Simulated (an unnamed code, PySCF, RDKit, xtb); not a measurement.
# Solving C2H2NNa, step by step, part 2 of 2

Only the formula C2H2NNa is given. Aim: find the structure of lowest free energy at 298.15 K, then its properties.

xtb, the unnamed code and PySCF; isolated molecules.

### Step 11. Putting it together

Energies in kcal/mol from c744; G adds the thermal terms to the CCSD(T)/def2-TZVPP energy.

| label | SMILES | spin | B3LYP-D3(BJ)/def2-SVP | HF/def2-TZVPP | MP2/def2-TZVPP | CCSD(T)/def2-TZVPP | G | share at equilibrium | T1 |
| --- | --- | --- | --- | --- | --- | --- | --- | --- | --- |
| c744 | [CH2]1[C]2[N][Na]12 ‡ | singlet | 0.0 | 0.0 | 0.0 | 0.0 | 0.0 | 100.0 % | 0.013 |
| c983a | C=C=[N][Na] | singlet | 4.6 | 5.5 | 8.3 | 8.1 | 6.9 | < 0.1 % | 0.013 |
| c375a | [CH]1[C]2[NH][Na]12 ‡ | singlet | 24.0 | 29.0 | 25.5 | 25.0 | 24.5 | < 0.1 % | 0.015 |

‡ marks the bonded skeleton alone, with all bonds drawn single: no Lewis structure was assigned that passes a check against the bond lengths.

Lowest found: c744, `[CH2]1[C]2[N][Na]12` ‡, a singlet of point group Cs. Bond lengths: C1–C2 1.404 Å, C2–N3 1.183 Å, C1–Na4 2.477 Å, C2–Na4 2.318 Å, N3–Na4 2.531 Å, C1–H5 1.097 Å, C1–H6 1.097 Å. Some angles: C1–C2–N3 165.5°, C1–C2–Na4 79.3°, N3–C2–Na4 86.2°, C2–C1–Na4 66.9°, C2–N3–Na4 66.0°, C1–Na4–C2 33.9°, C1–Na4–N3 61.6°, C2–Na4–N3 27.8°, C2–C1–H5 115.2°, C2–C1–H6 115.2°.

```xyz
6

C    -1.2152   -0.3531   -0.7308
C    -0.8060    0.6417    0.1720
N    -0.2538    1.2759    1.0037
Na    0.7451   -1.0192    0.6294
H    -2.1935   -0.8014   -0.5187
H    -1.0753   -0.1073   -1.7905
```

‡ marks the bonded skeleton alone, with all bonds drawn single: no Lewis structure was assigned that passes a check against the bond lengths.

### Step 12. Density, orbitals and dipole (PBE0/def2-TZVPD)

input.yaml

```yaml
basis:
  gaussian:
    orbitals: def2-TZVPD
crystal:
  periodic: [false, false, false]
  atoms:
    - {symbol: C, position_ang: [-1.215214, -0.353132, -0.730788]}
    - {symbol: C, position_ang: [-0.805963, 0.641699, 0.172004]}
    - {symbol: N, position_ang: [-0.253781, 1.275915, 1.003736]}
    - {symbol: Na, position_ang: [0.745059, -1.019250, 0.629404]}
    - {symbol: H, position_ang: [-2.193505, -0.801367, -0.518667]}
    - {symbol: H, position_ang: [-1.075307, -0.107284, -1.790479]}
hamiltonian:
  xc: pbe0
output:
  forces: true
  orbitals: {seedname: orbitals}
```

Command:

```console
$ dft run input.yaml --threads 1 --pin off --max-ram 2610MiB --events-out events.jsonl --progress --plain --runs-dir runs
```

The program printed (excerpt; [...] marks lines left out):

```text
Warning: RAYON_NUM_THREADS=1 ignored (pool sized by the plan → 1); use --threads N
Functional definition: PBE0
  name "PBE0"
[...]
959 factors; their error is unknown
[...]
mean field -8006.41689848 eV, -294.2303940749 hartree, gradient 5.8e-5 eV, S^2 0.000000; 0 other end points of the search recorded, 0 dependent functions left out
[...]
reference -8006.41694326 eV, -294.2303957205 hartree; 16, 16 occupied and 148, 148 virtual orbitals, 959 factors
Total energy: -8006.41694326 eV, -294.2303957205 hartree
Atom 0 at    -1.215214    -0.353132    -0.730788 Å, force    -0.114378     0.238729     0.029782 eV/Å
Atom 1 at    -0.805963     0.641699     0.172004 Å, force     0.291609     0.061847     0.290353 eV/Å
Atom 2 at    -0.253781     1.275915     1.003736 Å, force    -0.394477    -0.477709    -0.607748 eV/Å
Atom 3 at     0.745059    -1.019250     0.629404 Å, force    -0.038838     0.065418     0.001538 eV/Å
Atom 4 at    -2.193505    -0.801367    -0.518667 Å, force     0.292968     0.158227    -0.044606 eV/Å
Atom 5 at    -1.075307    -0.107284    -1.790479 Å, force    -0.036885    -0.046512     0.330681 eV/Å
Dipole moment:     0.877732    -1.124934     0.157874 e Å
```

Wall time 6 s (1 thread of Arm Neoverse V1, shared host).

### Step 13. Frequencies after a tight-binding relaxation (GFN2-xTB)

start.xyz

```xyz
6
c744
C     -1.215214    -0.353132    -0.730788
C     -0.805963     0.641699     0.172004
N     -0.253781     1.275915     1.003736
Na     0.745059    -1.019250     0.629404
H     -2.193505    -0.801367    -0.518667
H     -1.075307    -0.107284    -1.790479
```

Command:

```console
$ xtb start.xyz --gfn 2 --ohess tight
```

The program printed (excerpt; [...] marks lines left out):

```text
* xtb version 6.7.1
[...]
          :  # basis functions                  18          :
[...]
          :  # electrons                        16          :
[...]
          :  Hamiltonian                  GFN2-xTB          :
[...]
          :  net charge                          0          :
          :  unpaired electrons                  0          :
[...]
   *** convergence criteria satisfied after 19 iterations ***
[...]
   *** GEOMETRY OPTIMIZATION CONVERGED AFTER 13 ITERATIONS ***
[...]
   *** convergence criteria satisfied after 3 iterations ***
[...]
         ::                     SUMMARY                     ::
         :::::::::::::::::::::::::::::::::::::::::::::::::::::
         :: total energy              -8.375008420957 Eh    ::
         :: gradient norm              0.000115443040 Eh/a0 ::
         :: HOMO-LUMO gap              0.771987075015 eV    ::
         ::.................................................::
         :: SCC energy                -8.542579902337 Eh    ::
         :: -> isotropic ES            0.069039963419 Eh    ::
         :: -> anisotropic ES          0.009284617280 Eh    ::
         :: -> anisotropic XC          0.013368186062 Eh    ::
         :: -> dispersion             -0.002283797547 Eh    ::
         :: repulsion energy           0.167571481380 Eh    ::
         :: add. restraining           0.000000000000 Eh    ::
         :: total charge               0.000000000000 e     ::
         :::::::::::::::::::::::::::::::::::::::::::::::::::::
[...]
         8        2.0000           -0.3020696              -8.2197 (HOMO)
         9        0.0000           -0.2736999              -7.4478 (LUMO)
[...]
     #   Z          covCN         q      C6AA      α(0)
     1   6          3.454    -0.246    28.431     8.051
     2   6          2.647     0.061    26.612     8.440
     3   7          1.607    -0.426    31.616     8.273
     4  11          2.074     0.583    69.662    27.010
     5   1          0.925     0.014     2.827     2.629
     6   1          0.925     0.014     2.827     2.629
[...]
          | TOTAL ENERGY               -8.375008420957 Eh   |
          | TOTAL ENTHALPY             -8.336696760235 Eh   |
          | TOTAL FREE ENERGY          -8.370600707332 Eh   |
          | GRADIENT NORM               0.000115154426 Eh/α |
[...]
```

### Step 14. Electronic excitations (TD-PBE0/def2-SVPD)

An in-house driver calls PySCF's response routines at TD-PBE0/def2-SVPD; it has no typed input.

The program printed:

```text
coarse grid: 6104 points
cycle   1  E = -293.9488040728  dE =  2.678e-01  |g| = 4.290e-01  |ddm| = 2.860e+00
cycle   2  E = -293.8869607250  dE =  6.184e-02  |g| = 6.868e-01  |ddm| = 1.780e+00
cycle   3  E = -293.9960731704  dE = -1.091e-01  |g| = 1.631e-01  |ddm| = 9.842e-01
cycle   4  E = -294.0025202127  dE = -6.447e-03  |g| = 2.831e-02  |ddm| = 1.847e-01
cycle   5  E = -294.0026991243  dE = -1.789e-04  |g| = 9.858e-03  |ddm| = 4.842e-02
cycle   6  E = -294.0027255510  dE = -2.643e-05  |g| = 1.136e-03  |ddm| = 1.480e-02
cycle   7  E = -294.0027259757  dE = -4.247e-07  |g| = 1.807e-04  |ddm| = 3.577e-03
final grid: 55472 points
cycle   8  E = -294.0300390841  dE = -8.260e-06  |g| = 4.169e-03  |ddm| = 3.682e-02
cycle   9  E = -294.0300374985  dE =  1.586e-06  |g| = 5.016e-03  |ddm| = 1.401e-02
cycle  10  E = -294.0300437961  dE = -6.298e-06  |g| = 1.029e-03  |ddm| = 7.126e-03
cycle  11  E = -294.0300440333  dE = -2.372e-07  |g| = 1.397e-04  |ddm| = 1.008e-03
cycle  12  E = -294.0300440376  dE = -4.218e-09  |g| = 7.116e-05  |ddm| = 3.014e-04
cycle  13  E = -294.0300440390  dE = -1.425e-09  |g| = 5.515e-06  |ddm| = 9.109e-05
cycle  14  E = -294.0300440390  dE = -1.353e-11  |g| = 1.124e-06  |ddm| = 1.553e-05
converged SCF energy = -294.0300440390

Static polarisability (au): isotropic 46.192, principal 32.391 46.154 60.029

Singlet excitations
state   eV       nm        f      main configurations
  1   2.6718    464.0   0.04192   H->L 0.99
  2   4.2922    288.9   0.01656   H->L+1 0.98
  3   4.5680    271.4   0.06065   H->L+2 0.94
  4   4.7436    261.4   0.01035   H->L+3 0.93
  5   5.0030    247.8   0.00224   H->L+5 0.92
  6   5.6246    220.4   0.00319   H-1->L 0.98
  7   5.8607    211.6   0.00596   H->L+4 0.97
  8   6.3456    195.4   0.00799   H->L+6 0.91

Triplet excitations (Tamm-Dancoff, eV): 2.4405 4.2538 4.3796
```

The roots found:

| excited state | energy (eV) | strength |
| --- | --- | --- |
| 1 | 2.672 | 0.0419 |
| 2 | 4.292 | 0.0166 |
| 3 | 4.568 | 0.0607 |
| 4 | 4.744 | 0.0103 |
| 5 | 5.003 | 0.0022 |
| 6 | 5.625 | 0.0032 |
| 7 | 5.861 | 0.0060 |
| 8 | 6.346 | 0.0080 |

### Step 15. NMR shieldings (GIAO PBE0/pcSseg-1)

An in-house driver calls PySCF's response routines at GIAO PBE0/pcSseg-1; it has no typed input.

The program printed:

```text
coarse grid: 6104 points
cycle   1  E = -294.0795248463  dE =  2.940e-01  |g| = 4.469e-01  |ddm| = 2.174e+00
cycle   2  E = -294.0173790494  dE =  6.215e-02  |g| = 7.070e-01  |ddm| = 1.029e+00
cycle   3  E = -294.1288786530  dE = -1.115e-01  |g| = 1.698e-01  |ddm| = 6.090e-01
cycle   4  E = -294.1356306812  dE = -6.752e-03  |g| = 3.027e-02  |ddm| = 1.426e-01
cycle   5  E = -294.1358249653  dE = -1.943e-04  |g| = 1.116e-02  |ddm| = 3.061e-02
cycle   6  E = -294.1358568254  dE = -3.186e-05  |g| = 1.187e-03  |ddm| = 1.050e-02
cycle   7  E = -294.1358572494  dE = -4.240e-07  |g| = 2.185e-04  |ddm| = 1.918e-03
final grid: 55472 points
cycle   8  E = -294.1591100922  dE = -1.029e-05  |g| = 4.983e-03  |ddm| = 1.724e-02
cycle   9  E = -294.1591090522  dE =  1.040e-06  |g| = 5.368e-03  |ddm| = 8.524e-03
cycle  10  E = -294.1591155042  dE = -6.452e-06  |g| = 9.805e-04  |ddm| = 4.337e-03
cycle  11  E = -294.1591156839  dE = -1.796e-07  |g| = 2.816e-04  |ddm| = 7.455e-04
cycle  12  E = -294.1591157014  dE = -1.754e-08  |g| = 7.337e-05  |ddm| = 2.584e-04
cycle  13  E = -294.1591157027  dE = -1.332e-09  |g| = 1.916e-05  |ddm| = 7.246e-05
cycle  14  E = -294.1591157028  dE = -9.561e-11  |g| = 2.529e-06  |ddm| = 2.158e-05
converged SCF energy = -294.1591157028

GIAO shielding tensors (ppm)
atom      isotropic    diamagn.    paramagn.     s11        s22        s33       span
  0 C      202.030     255.378     -53.348    178.801    196.698    230.591     51.791
  1 C       31.959     262.094    -230.135   -104.434    -74.179    274.491    378.925
  2 N      -26.002     339.490    -365.492   -217.698    -65.879    205.573    423.271
  3 Na     560.902     629.633     -68.732    549.948    552.563    580.194     30.246
  4 H       30.887      29.371       1.516     26.268     29.700     36.692     10.424
  5 H       30.887      30.115       0.772     26.268     29.700     36.693     10.424
```

Isotropic shieldings (absolute, not shifts):

| atoms | shielding (ppm) |
| --- | --- |
| C1 | 202.0 |
| C2 | 32.0 |
| N3 | -26.0 |
| Na4 | 560.9 |
| H5 | 30.89 |
| H6 | 30.89 |

### Step 16. The cation at the same geometry (PBE0/def2-TZVPD)

Edit input.yaml of step 12 so:

```diff
@@ -1,4 +1 @@
-basis:
-  gaussian:
-    orbitals: def2-TZVPD
 crystal:
@@ -12,6 +9,10 @@
     - {symbol: H, position_ang: [-1.075307, -0.107284, -1.790479]}
+basis:
+  gaussian:
+    orbitals: def2-TZVPD
+total_charge: 1
+magnetization:
+  spin_polarized: true
+  initial_magnetization: 1
 hamiltonian:
-  xc: pbe0
-output:
-  forces: true
-  orbitals: {seedname: orbitals}
+  xc: {name: PBE0}
```

Command:

```console
$ dft run input.yaml --threads 1 --pin off --max-ram 2610MiB --events-out events.jsonl --progress --plain --runs-dir runs
```

The program printed:

```text
Warning: RAYON_NUM_THREADS=1 ignored (pool sized by the plan → 1); use --threads N
Functional definition: PBE0
  name "PBE0"
  parameter a = 0.25
  parameter kappa = 0.804
  parameter beta = 0.06672455060314922
  exchange = (1 - a)*pbe_x(kappa = kappa, mu = beta*pi^2/3) + a*exact_x
  correlation = pbe_c(beta = beta)
959 factors; their error is unknown
mean field evaluation 1: about -7990.1994 eV, gradient 4.4e1 eV
mean field evaluation 2: about -7986.3525 eV, gradient 5.0e1 eV
mean field evaluation 4: about -7999.0439 eV, gradient 3.0e0 eV
mean field evaluation 8: about -7999.0982 eV, gradient 1.5e-1 eV
mean field evaluation 16: about -7999.1267 eV, gradient 6.2e-4 eV
mean field -7999.12669627 eV, -293.9624840852 hartree, gradient 3.8e-5 eV, S^2 0.774252; 0 other end points of the search recorded, 0 dependent functions left out
reference -7999.12672537 eV, -293.9624851545 hartree; 16, 15 occupied and 148, 149 virtual orbitals, 959 factors
Total energy: -7999.12672537 eV, -293.9624851545 hartree
```

Wall time 9 s (1 thread of Arm Neoverse V1, shared host).

Difference from the parent: 7.29 eV.

### Step 17. The anion at the same geometry (PBE0/def2-TZVPD)

Edit input.yaml of step 16 so:

```diff
@@ -12,3 +12,3 @@
     orbitals: def2-TZVPD
-total_charge: 1
+total_charge: -1
 magnetization:
@@ -17,2 +17,4 @@
 hamiltonian:
-  xc: {name: PBE0}
+  xc: pbe0
+scf:
+  lower_state_search: off
```

Command:

```console
$ dft run input.yaml --threads 1 --pin off --max-ram 2610MiB --events-out events.jsonl --progress --plain --runs-dir runs
```

The program printed (excerpt; [...] marks lines left out):

```text
Warning: RAYON_NUM_THREADS=1 ignored (pool sized by the plan → 1); use --threads N
Functional definition: PBE0
  name "PBE0"
[...]
959 factors; their error is unknown
[...]
mean field -8006.98967512 eV, -294.2514432283 hartree, gradient 6.4e-6 eV, S^2 0.750160; 0 other end points of the search recorded, 0 dependent functions left out
reference -8006.98975040 eV, -294.2514459945 hartree; 17, 16 occupied and 147, 148 virtual orbitals, 959 factors
Total energy: -8006.98975040 eV, -294.2514459945 hartree
Checks for a lower state left out: stability, starts, cluster_reference, orbital_swaps, neighbouring_geometries, increment
```

Run time: 6.3 s. Hardware: 1 thread of Arm Neoverse V1, shared host.

Parent less the species with the added electron: 0.57 eV.

### Step 18. The triplet at the same geometry (PBE0/def2-TZVPD)

Edit input.yaml of step 17 so:

```diff
@@ -12,9 +12,6 @@
     orbitals: def2-TZVPD
-total_charge: -1
 magnetization:
   spin_polarized: true
-  initial_magnetization: 1
+  initial_magnetization: 2
 hamiltonian:
   xc: pbe0
-scf:
-  lower_state_search: off
```

Command:

```console
$ dft run input.yaml --threads 1 --pin off --max-ram 2610MiB --events-out events.jsonl --progress --plain --runs-dir runs
```

The program printed:

```text
Warning: RAYON_NUM_THREADS=1 ignored (pool sized by the plan → 1); use --threads N
Functional definition: PBE0
  name "PBE0"
  parameter a = 0.25
  parameter kappa = 0.804
  parameter beta = 0.06672455060314922
  exchange = (1 - a)*pbe_x(kappa = kappa, mu = beta*pi^2/3) + a*exact_x
  correlation = pbe_c(beta = beta)
959 factors; their error is unknown
mean field evaluation 1: about -7993.8303 eV, gradient 4.0e1 eV
mean field evaluation 2: about -7946.1824 eV, gradient 8.6e1 eV
mean field evaluation 4: about -8001.7817 eV, gradient 1.9e1 eV
mean field evaluation 8: about -8003.6172 eV, gradient 3.0e-1 eV
mean field evaluation 16: about -8003.6460 eV, gradient 2.7e-3 eV
mean field -8003.64596344 eV, -294.1285640904 hartree, gradient 6.8e-5 eV, S^2 2.019686; 0 other end points of the search recorded, 0 dependent functions left out
reference -8003.64602022 eV, -294.1285661770 hartree; 17, 15 occupied and 147, 149 virtual orbitals, 959 factors
Total energy: -8003.64602022 eV, -294.1285661770 hartree
```

It took 10 s on 1 thread of Arm Neoverse V1, shared host.

It lies 2.77 eV above the singlet.

### Step 19. Stability of the closed-shell solution (PBE0/def2-SVP)

input.py

```python
# C2H2NNa
from pyscf import gto, dft

system = gto.Mole()
system.atom = [
    ('C', (-1.215214, -0.353132, -0.730788)),
    ('C', (-0.805963, 0.641699, 0.172004)),
    ('N', (-0.253781, 1.275915, 1.003736)),
    ('Na', (0.745059, -1.019250, 0.629404)),
    ('H', (-2.193505, -0.801367, -0.518667)),
    ('H', (-1.075307, -0.107284, -1.790479)),
]
system.spin = 0
system.basis = 'def2-svp'
system.verbose = 3
system.charge = 0
system.max_memory = 1860
system.build()

mf = dft.RKS(system)
mf.xc = 'pbe0'
mf = mf.density_fit(auxbasis='def2-universal-jkfit')
mf.grids.level = 3
mf.max_cycle = 100
mf.kernel()
if not mf.converged:
    mf = mf.newton().run(mf.mo_coeff, mf.mo_occ)

energy = mf.e_tot
print('Final energy', energy)
mo_i, mo_e, stable_i, stable_e = mf.stability(internal=True, external=True, return_status=True)
print('stable: internal', stable_i, 'external', stable_e)
```

Command:

```console
$ OMP_NUM_THREADS=1 python input.py
```

The program printed:

```text
converged SCF energy = -294.020005430212
Final energy -294.02000543021154
<class 'pyscf.df.df_jk.DFRKS'> wavefunction is stable in the internal stability analysis
<class 'pyscf.df.df_jk.DFRKS'> wavefunction is stable in the real -> complex stability analysis
<class 'pyscf.df.df_jk.DFRKS'> wavefunction is stable in the RHF/RKS -> UHF/UKS stability analysis
stable: internal True external True
```

### Step 20. Summary of results

The summary covers parts 1 to 2.

| quantity | value |
| --- | --- |
| lowest structure found | [CH2]1[C]2[N][Na]12 ‡, singlet, Cs |
| next finalist | C=C=[N][Na], singlet, 6.9 kcal/mol higher in G |
| share at equilibrium, among the finalists | 100.0 % |
| funnel | 48 starts, 23 minima at GFN2-xTB, 9 screening runs, 3 relaxed, 3 ranked |
| harmonic wavenumbers, lowest and highest (B3LYP-D3(BJ)/def2-SVP) | 133 and 3180 cm⁻¹ |
| rotational constants, same geometry | 0.3295, 0.2286, 0.1387 cm⁻¹ |
| dipole moment (PBE0/def2-TZVPD) | 6.90 D |
| HOMO energy (PBE0/def2-TZVPD) | -5.15 eV |
| LUMO energy (PBE0/def2-TZVPD) | -1.47 eV |
| HOMO–LUMO gap (PBE0/def2-TZVPD) | 3.69 eV |
| lowest excitation (TD-PBE0/def2-SVPD) | 2.67 eV (f = 0.042) |
| strongest of the states computed, same level | 4.57 eV (f = 0.061) |
| lowest triplet excitation, same level, Tamm-Dancoff | 2.44 eV |
| vertical ionisation energy | 7.29 eV |
| vertical electron affinity | 0.57 eV |
| vertical triplet less singlet | +2.77 eV |

In words: The lowest structure found is `[CH2]1[C]2[N][Na]12` ‡. The next finalist is drawn with the same bonds, or is the same ion pair with the metal elsewhere. B3LYP-D3(BJ)/def2-SVP, HF/def2-TZVPP and MP2/def2-TZVPP already put its bonding pattern lowest among the structures in one piece. Lowest found is not proven lowest: the search is finite, and each finalist counts with one conformer. Patterns outside the rules of the enumeration were met only by chance. Bonds to the alkali or alkaline-earth atom are largely ionic, and its place along soft bends is ill-defined.

‡ marks the bonded skeleton alone, with all bonds drawn single: no Lewis structure was assigned that passes a check against the bond lengths.
